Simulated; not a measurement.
# ScSi2: energies, forces and stress near the listed structure

How do energy, forces, pressure and gap of ScSi2 change under further strains and shifts, swapped elements, distortions that keep the symmetry? Each case is one self-consistent run.

Method: DFT PBE, scalar-relativistic, plane waves, PAW.

1 further run of the same task is left out (set aside as unsound or not needed).

## Step 1: The system as given

The structure is hexagonal, space group P6/mmm (No. 191). The conventional cell has a = 3.660 Å, b = 3.660 Å, c = 3.870 Å, α = 90.00°, β = 90.00°, γ = 120.00°. Sc (site symmetry 6/mmm) has 12 Si at 2.87 Å as nearest neighbours. Si (site symmetry -6m2) is surrounded by 3 Si at 2.11 Å and 6 Sc at 2.87 Å.

Structure file:

```xyz
3
Lattice="3.6600 0.0000 0.0000 -1.8300 3.1697 0.0000 0.0000 0.0000 3.8700" Properties=species:S:1:pos:R:3 pbc="T T T"
Sc    0.0000    0.0000    0.0000
Si    0.0000    2.1131    1.9350
Si    1.8300    1.0566    1.9350
```

The structure comes from the Crystallography Open Database.

## Step 2: One element swapped, cell strained: Sc → Y, first probe

Against the listed cell: Y takes all sites of Sc, and lengths are scaled by 1.031 as a first guess of the size; strain xx, yy, zz, yz, xz, xy = +3.4, +3.4, +6.4, +0.0, +0.0, +0.0 %.

input.yaml reads:

```yaml
crystal:
  lattice:
    - [3.9007791952, 0.0, 0.0]
    - [-1.9503895976, 3.3781738776, 0.0]
    - [0.0, 0.0, 4.2442499296]
  atoms:
    - { symbol: "Y", position: [0.0, 0.0, 0.0] }
    - { symbol: Si, position: [0.3333333333, 0.6666666667, 0.5] }
    - { symbol: Si, position: [0.6666666667, 0.3333333333, 0.5] }
basis:
  ecutwfc: 420
kpoints:
  mp_grid: { grid: [6, 6, 4] }
hamiltonian:
  xc: pbe
scf:
  occupations: { method: gaussian, width: 0.1 }
output:
  forces: true
  stress: true
  eigenvalues: true
```

Run with:

```
$ dft run input.yaml --threads 1 --pin off --max-ram 1331MiB --backend cpu --events-out ev --progress --plain --runs-dir out
```

Standard output, shortened:

```text
Warning: RAYON_NUM_THREADS=1 ignored (pool sized by the plan → 1); use --threads N
[...]
Pseudopotentials: kind: paw
Pseudopotential: Y, paw, valence charge 11, recommended cutoff 420 eV (normal), Y.paw
Pseudopotential: Si, paw, valence charge 4, recommended cutoff 420 eV (normal), Si.paw
Functional definition: PBE
[...]
Crystal: 3 atoms, lattice volume = 55.929 Å³
Basis set: ecut = 420 eV, 1131 PW (Γ), exchange–correlation on 54×54×60 points (8 copies of the dense FFT grid, shifted against one another)
Bands: 14, of which v1, the nominal top of the filled ones, is band 10 counted from 1 (9 counted from 0)
Symmetry: 24 space group operations
Space group: P6/mmm (ITA 191), of the structure as read, at distance tolerance 3.8e-5 Å
k-points: 21 of 144
[...]
SCF iter   1: F=—  HF=-5121.734987 eV  |F-HF|=—  |Δ(HF+E_count)|=         —  Δρ=1.24e-3  dr2=1.45e-3  ethr=1.77e-3  ⟨swp⟩=5.0  Hψ=1663  notcnv=0
[...]
SCF iter   7: F=-5121.734465 eV  HF=-5121.734465 eV  |F-HF|=7.02e-9  |Δ(HF+E_count)|=   2.67e-8  Δρ=2.62e-6  dr2=9.28e-9  ethr=5.26e-10  ⟨swp⟩=4.0  Hψ=882  notcnv=0
[...]
SCF converged after 7 iterations
Free energy (F): -5121.734465 eV
[...]
E sigma→0 (E₀):  -5121.731520 eV
Entropy (-TS):   -0.005890 eV (-1.963 meV/atom)
Fermi energy:    11.593015 eV
[...]
--- Forces (eV/Å), atoms counted from 1 ---
  atom   1  Y     -0.00000000    -0.00000000     0.00000000
  atom   2  Si     0.00000000     0.00000000    -0.00000000
  atom   3  Si     0.00000000    -0.00000000     0.00000000
[...]
--- Stress (GPa, compression-positive) ---
        9.894454       0.000000      -0.000000
        0.000000       9.894454      -0.000000
       -0.000000      -0.000000      -4.506042
  P = ⅓ Tr σ = 5.0943 GPa (50.943 kbar)
--- Band table (eV; the first three rows and the last of 21) ---
  k-point 0: bands = ["-31.3911", "-11.4672", "-11.3268", "-11.3268", "-1.2794", "8.1258", "8.1258", "8.1666", "9.4918", "11.2209", "12.5498", "12.5498", "13.8199", "13.8199"]
[...]
```

Wall time 2.4 s (1 thread of Arm Neoverse N1, shared host); peak memory 0.36 GiB.

## Step 3: One element swapped, cell strained: Sc → Y

input.yaml: that of step 2 with these lines changed.

```diff
@@ -12,3 +12,3 @@
 kpoints:
-  mp_grid: { grid: [6, 6, 4] }
+  mp_grid: { grid: [12, 12, 10] }
 hamiltonian:
@@ -21 +21,6 @@
   eigenvalues: true
+  populations: true
+  write_density: true
+  write_potential: true
+  elf: true
+  volumetric_format: npy
```

Run with:

```
$ dft run input.yaml --threads 1 --pin off --max-ram 1331MiB --backend cpu --events-out ev --progress --plain --runs-dir out
```

Standard output, shortened:

```text
Warning: RAYON_NUM_THREADS=1 ignored (pool sized by the plan → 1); use --threads N
[...]
[... 4 set-up lines as earlier in the session ...]
[...]
Crystal: 3 atoms, lattice volume = 55.929 Å³
Basis set: ecut = 420 eV, 1131 PW (Γ), exchange–correlation on 54×54×60 points (8 copies of the dense FFT grid, shifted against one another)
Bands: 14, of which v1, the nominal top of the filled ones, is band 10 counted from 1 (9 counted from 0)
[... 2 set-up lines as earlier in the session ...]
k-points: 114 of 1440
[...]
SCF iter   1: F=—  HF=-5121.696583 eV  |F-HF|=—  |Δ(HF+E_count)|=         —  Δρ=1.24e-3  dr2=6.42e-4  ethr=1.77e-3  ⟨swp⟩=5.1  Hψ=9207  notcnv=0
[...]
SCF converged after 7 iterations
Free energy (F): -5121.696260 eV
[...]
E sigma→0 (E₀):  -5121.691680 eV
Entropy (-TS):   -0.009160 eV (-3.053 meV/atom)
Fermi energy:    11.381685 eV
[...]
--- Forces (eV/Å), atoms counted from 1 ---
  atom   1  Y     -0.00000000     0.00000000     0.00000000
  atom   2  Si    -0.00000000     0.00000000    -0.00000000
  atom   3  Si    -0.00000000    -0.00000000     0.00000000
[...]
--- Stress (GPa, compression-positive) ---
        9.580180       0.000000      -0.000000
        0.000000       9.580180      -0.000000
       -0.000000      -0.000000      -4.572357
  P = ⅓ Tr σ = 4.8627 GPa (48.627 kbar)
--- Band table (eV; the first three rows and the last of 114) ---
  k-point 0: bands = ["-31.3915", "-11.4559", "-11.3344", "-11.3344", "-1.2629", "8.1391", "8.1391", "8.1715", "9.4839", "11.2263", "12.5733", "12.5733", "13.8236", "13.8236"]
[...]
--- Löwdin populations: 3 sites ---
  site symbol       q [e]
     0      Y     10.6312
     1     Si      4.0920
     2     Si      4.0920
  spilling = 0.009727 (of n_electrons = 19.000000)
```

Run time: 13 s. Hardware: 1 thread of Arm Neoverse N1, shared host; peak memory 0.41 GiB.

Per atom:

| atom | Löwdin electrons |
| --- | --- |
| Y1 | 10.63 |
| Si2 | 4.09 |
| Si3 | 4.09 |

The Löwdin counts miss 0.18 of the 19 electrons, which the atomic orbitals do not span, so they are no charges.

Density in a lattice plane of the grid's cell (edges 3.90 and 3.90 Å, at 0.500 of the third edge), which holds Si.

Ten even steps from ' ' (0.07 e/Å³) to '@' (0.56 e/Å³):
```
    ....::::--++**%%@@@@@@@@##**==--::......    
  ....::::--==**##%%@@@@@@%%##++==--::......    
....::::--==****############**++==--::..........
::::--==++++**++========++****++==--::::........
----==++****==--::..::--==****++==----::::::::::
==++******++::..    ..--++******++==------------
**######**==..      ::++##%%##****++========++++
%%%%@@%%**--..  ..::++##@@%%%%####****++******##
@@@@@@%%**==::::==**%%@@@@@@@@%%##********##%%%%
@@@@@@%%**++==++**%%@@@@@@@@@@%%**++==++**%%@@@@
@@%%%%##********##%%@@@@@@@@%%**==::::==**%%@@@@
%%##******++****####%%%%@@##++::..  ..--**%%@@%%
**++++========++****##%%##++::      ..==**######
==------------==++******++--..    ..::++******++
--::::::::::----==++****==--::..::--==****++==--
::........::::--==++****++========++**++++==--::
............::--==++**############****==--::::..
      ......::--==++##%%@@@@@@%%##**==--::::....
      ......::--==**##@@@@@@@@%%**++--::::....  
      ....::--==++##%%@@@@@@%%##++==--::....    
```
Columns run along the first of these edges and rows up along the second, over one cell in 24 and 20 even steps from the bottom left corner. Atoms in the plane (fractional): Si at (0.33, 0.67), Si at (0.67, 0.33).

ELF in the same plane.

Ten even steps from '0' (0.21) to '9' (0.84):
```
001124568899998765321100
011235678888887654321100
122345665555566554321111
234555422111235554322222
456653100000135665433333
677642012200257766544455
888741033202578877655567
998741010126899887655678
999741001368999875445789
998742124789998742124789
998754457899986310014799
987655678899862101014789
876555677887520233014788
655444566775200221024677
433333456653100000135665
222222345553211122455543
111112345566555556654322
000112345678888887653211
000112356789999886542110
000123467899999876432100
```
Columns run along the first of these edges and rows up along the second, over one cell in 24 and 20 even steps from the bottom left corner. Atoms in the plane (fractional): Si at (0.33, 0.67), Si at (0.67, 0.33).

Both are smooth fields of the valence electrons: close to the nuclei they are not physical.

Outside the cores ELF peaks at 0.84 on the Si–Si line, 1.1 Å from Si; 0.78 beside Si, off the lines to its neighbours, 1.0 Å from Si.

## Step 4: Variant: ecutwfc 29.4 Ry, xc_grid 1, accuracy low

input.yaml: that of step 3 with these lines changed.

```diff
@@ -10,3 +10,4 @@
 basis:
-  ecutwfc: 420
+  ecutwfc: "29.4 Ry"
+  xc_grid: 1
 kpoints:
@@ -19,8 +20,4 @@
   forces: true
+  eigenvalues: true
   stress: true
-  eigenvalues: true
-  populations: true
-  write_density: true
-  write_potential: true
-  elf: true
-  volumetric_format: npy
+accuracy: low
```

Run with:

```
$ dft run input.yaml --threads 1 --pin off --max-ram 1331MiB --backend cpu --events-out ev --progress --plain --runs-dir out
```

Standard output, shortened:

```text
Warning: basis.ecutwfc = 400.00737781602356 eV is below the records' recommended 420 eV, and the density's cutoff is lower with it unless basis.ecutrho_ratio is high enough to keep the records' density cutoff: compare with a run at a higher cutoff
Warning: RAYON_NUM_THREADS=1 ignored (pool sized by the plan → 1); use --threads N
[...]
[... 4 set-up lines as earlier in the session ...]
[...]
Crystal: 3 atoms, lattice volume = 55.929 Å³
Basis set: ecut = 400.00737781602356 eV, 1009 PW (Γ)
Bands: 14, of which v1, the nominal top of the filled ones, is band 10 counted from 1 (9 counted from 0)
[... 2 set-up lines as earlier in the session ...]
k-points: 114 of 1440
[...]
SCF iter   1: F=—  HF=-5121.695738 eV  |F-HF|=—  |Δ(HF+E_count)|=         —  Δρ=1.24e-3  dr2=6.35e-4  ethr=1.77e-3  ⟨swp⟩=5.1  Hψ=9208  notcnv=0
[...]
SCF iter   7: F=-5121.695464 eV  HF=-5121.695464 eV  |F-HF|=4.30e-8  |Δ(HF+E_count)|=   1.12e-7  Δρ=5.71e-6  dr2=5.60e-8  ethr=5.26e-10  ⟨swp⟩=3.6  Hψ=5864  notcnv=0
[...]
SCF converged after 7 iterations
Free energy (F): -5121.695464 eV
[...]
E sigma→0 (E₀):  -5121.690884 eV
Entropy (-TS):   -0.009160 eV (-3.053 meV/atom)
Fermi energy:    11.381741 eV
[...]
--- Forces (eV/Å), atoms counted from 1 ---
  atom   1  Y     -0.00000000     0.00000000    -0.00000000
  atom   2  Si     0.00000000     0.00000000    -0.00000000
  atom   3  Si     0.00000000    -0.00000000     0.00000000
[...]
--- Stress (GPa, compression-positive) ---
        9.581408       0.000000      -0.000000
        0.000000       9.581408      -0.000000
       -0.000000      -0.000000      -4.570834
  P = ⅓ Tr σ = 4.8640 GPa (48.640 kbar)
--- Band table (eV; the first three rows and the last of 114) ---
  k-point 0: bands = ["-31.3915", "-11.4559", "-11.3344", "-11.3344", "-1.2629", "8.1393", "8.1393", "8.1716", "9.4840", "11.2263", "12.5735", "12.5735", "13.8237", "13.8237"]
[...]
```

Wall time 9.8 s (1 thread of Arm Neoverse N1, shared host); peak memory 0.41 GiB.

| run | ending | energy change | pressure (GPa) | gap (eV) | force (eV/Å) | cycles | time |
| --- | --- | --- | --- | --- | --- | --- | --- |
| step 3 | converged | 0 | 4.9 | 0.00 | 0.00 | 7 | 13 s |
| variant | converged | +0.3 meV/atom | 4.9 | 0.00 | 0.00 | 7 | 9.8 s |

Changing the cutoff, numerical grids and accuracy level leaves the energy as it was (+0.3 meV/atom).

## Step 5: A distortion of lower symmetry

What differs from the listed cell: strain xx, yy, zz, yz, xz, xy = -5.3, +1.1, +0.4, +0.9, -3.6, +0.3 %; atoms moved by 0.06 Å root mean square, at most 0.07 Å.

input.yaml reads:

```yaml
crystal:
  lattice:
    - [3.4675925784, 0.0094793967, -0.130515554]
    - [-1.7255868909, 3.1989225273, 0.0922315143]
    - [-0.1380042, 0.0329337, 3.8859831]
  atoms:
    - { symbol: Sc, position: [0.0, 0.0, 0.0] }
    - { symbol: Si, position: [0.3401456574, 0.6680942709, 0.5180533371] }
    - { symbol: Si, position: [0.6598543426, 0.3319057291, 0.4819466629] }
basis:
  ecutwfc: 420
kpoints:
  mp_grid: { grid: [12, 12, 10] }
hamiltonian:
  xc: pbe
scf:
  occupations: { method: gaussian, width: 0.1 }
output:
  forces: true
  stress: true
  eigenvalues: true
```

Run with:

```
$ dft run input.yaml --threads 1 --pin off --max-ram 1331MiB --backend cpu --events-out ev --progress --plain --runs-dir out
```

Standard output, shortened:

```text
Warning: RAYON_NUM_THREADS=1 ignored (pool sized by the plan → 1); use --threads N
[...]
[... 1 set-up line as earlier in the session ...]
Pseudopotential: Sc, paw, valence charge 11, recommended cutoff 420 eV (normal), Sc.paw
[... 2 set-up lines as earlier in the session ...]
[...]
Crystal: 3 atoms, lattice volume = 43.108 Å³
Basis set: ecut = 420 eV, 837 PW (Γ), exchange–correlation on 48×50×54 points (8 copies of the dense FFT grid, shifted against one another)
Bands: 14, of which v1, the nominal top of the filled ones, is band 10 counted from 1 (9 counted from 0)
Symmetry: 2 space group operations
Space group: P-1 (ITA 2), of the structure as read, at distance tolerance 3.5e-5 Å
k-points: 724 of 1440
[...]
SCF iter   1: F=—  HF=-3407.056828 eV  |F-HF|=—  |Δ(HF+E_count)|=         —  Δρ=2.81e-3  dr2=4.91e-3  ethr=1.77e-3  ⟨swp⟩=5.1  Hψ=59410  notcnv=0
[...]
SCF iter   7: F=-3407.055846 eV  HF=-3407.055846 eV  |F-HF|=8.42e-9  |Δ(HF+E_count)|=   4.18e-8  Δρ=3.10e-6  dr2=1.01e-8  ethr=5.26e-10  ⟨swp⟩=4.0  Hψ=30490  notcnv=0
[...]
SCF converged after 7 iterations
Free energy (F): -3407.055846 eV
[...]
E sigma→0 (E₀):  -3407.051779 eV
Entropy (-TS):   -0.008134 eV (-2.711 meV/atom)
Fermi energy:    13.203252 eV
[...]
--- Forces (eV/Å), atoms counted from 1 ---
  atom   1  Sc     0.00000000     0.00000000     0.00000000
  atom   2  Si    -1.30962506     1.58307014     0.43130659
  atom   3  Si     1.30962506    -1.58307014    -0.43130659
[...]
--- Stress (GPa, compression-positive) ---
       59.090328      -4.442170       4.693270
       -4.442170      46.607908       1.086498
        4.693270       1.086497       5.857608
  P = ⅓ Tr σ = 37.1853 GPa (371.853 kbar)
--- Band table (eV; the first three rows and the last of 724) ---
  k-point 0: bands = ["-36.2536", "-14.9936", "-14.9065", "-14.8516", "-0.9460", "9.4067", "9.5136", "10.1505", "10.9385", "13.6973", "14.8015", "14.8727", "14.8890", "15.3102"]
[...]
```

It took 50 s on 1 thread of Arm Neoverse N1, shared host; peak memory 0.69 GiB.

## Step 6: A distortion that keeps the symmetry

The change: strain xx, yy, zz, yz, xz, xy = -0.9, -0.9, -9.9, +0.0, +0.0, +0.0 %.

input.yaml reads:

```yaml
crystal:
  lattice:
    - [3.6287789216, 0.0, 0.0]
    - [-1.8143894608, 3.1426147308, 0.0]
    - [0.0, 0.0, 3.4886889]
  atoms:
    - { symbol: Sc, position: [0.0, 0.0, 0.0] }
    - { symbol: Si, position: [0.3333333333, 0.6666666667, 0.5] }
    - { symbol: Si, position: [0.6666666667, 0.3333333333, 0.5] }
basis:
  ecutwfc: 420
kpoints:
  mp_grid: { grid: [15, 15, 12] }
hamiltonian:
  xc: pbe
scf:
  occupations: { method: gaussian, width: 0.1 }
output:
  forces: true
  stress: true
  eigenvalues: true
```

Run with:

```
$ dft run input.yaml --threads 1 --pin off --max-ram 1331MiB --backend cpu --events-out ev --progress --plain --runs-dir out
```

Standard output, shortened:

```text
Warning: RAYON_NUM_THREADS=1 ignored (pool sized by the plan → 1); use --threads N
[...]
[... 4 set-up lines as earlier in the session ...]
[...]
Crystal: 3 atoms, lattice volume = 39.784 Å³
Basis set: ecut = 420 eV, 767 PW (Γ), exchange–correlation on 50×50×48 points (8 copies of the dense FFT grid, shifted against one another)
Bands: 14, of which v1, the nominal top of the filled ones, is band 10 counted from 1 (9 counted from 0)
[... 1 set-up line as earlier in the session ...]
Space group: P6/mmm (ITA 191), of the structure as read, at distance tolerance 3.4e-5 Å
k-points: 189 of 2700
[...]
SCF iter   1: F=—  HF=-3407.164993 eV  |F-HF|=—  |Δ(HF+E_count)|=         —  Δρ=2.44e-3  dr2=3.57e-3  ethr=1.77e-3  ⟨swp⟩=5.0  Hψ=15412  notcnv=0
[...]
SCF iter   7: F=-3407.164241 eV  HF=-3407.164241 eV  |F-HF|=3.61e-9  |Δ(HF+E_count)|=   4.87e-8  Δρ=2.42e-6  dr2=4.10e-9  ethr=5.26e-10  ⟨swp⟩=5.1  Hψ=9410  notcnv=0
[...]
SCF converged after 7 iterations
Free energy (F): -3407.164241 eV
[...]
E sigma→0 (E₀):  -3407.159864 eV
Entropy (-TS):   -0.008754 eV (-2.918 meV/atom)
Fermi energy:    14.403940 eV
[...]
--- Forces (eV/Å), atoms counted from 1 ---
  atom   1  Sc    -0.00000000    -0.00000000     0.00000000
  atom   2  Si     0.00000000    -0.00000000     0.00000000
  atom   3  Si     0.00000000     0.00000000     0.00000000
[...]
--- Stress (GPa, compression-positive) ---
       56.150054      -0.000000      -0.000000
        0.000000      56.150054       0.000000
       -0.000000       0.000000      24.266985
  P = ⅓ Tr σ = 45.5224 GPa (455.224 kbar)
--- Band table (eV; the first three rows and the last of 189) ---
  k-point 0: bands = ["-34.6525", "-13.3748", "-13.3514", "-13.3514", "0.0769", "10.3401", "10.3401", "11.8649", "12.2321", "15.1351", "15.3039", "15.3039", "16.3611", "16.3611"]
[...]
```

It took 11 s on 1 thread of Arm Neoverse N1, shared host; peak memory 0.43 GiB.

## Step 7: Results

| step | case | energy (meV/atom) | pressure (GPa) | largest force (eV/Å) | gap on the mesh (eV) |
| --- | --- | --- | --- | --- | --- |
| 3 | one element swapped, cell strained: Sc → Y | n/a | 4.9 | 0.00 | 0.00 |
| 5 | a distortion of lower symmetry | +0.0 | 37.2 | 2.10 | 0.00 |
| 6 | a distortion that keeps the symmetry | -36.0* | 45.5 | 0.00 | 0.00 |

Energies are counted from step 5, with the smearing taken to zero; a star marks another k mesh, which can shift energies by itself, so starred rows don't rank against the others. Other atoms or functionals have another zero of energy (n/a). A gap of 0.00 means none on the mesh at this level.

In words: Among the distorted cells of the listed formula and level the largest force, 2.10 eV/Å, comes in step 5, shared by 2 atoms. The distorted cells of the listed formula and level show no gap on the mesh.
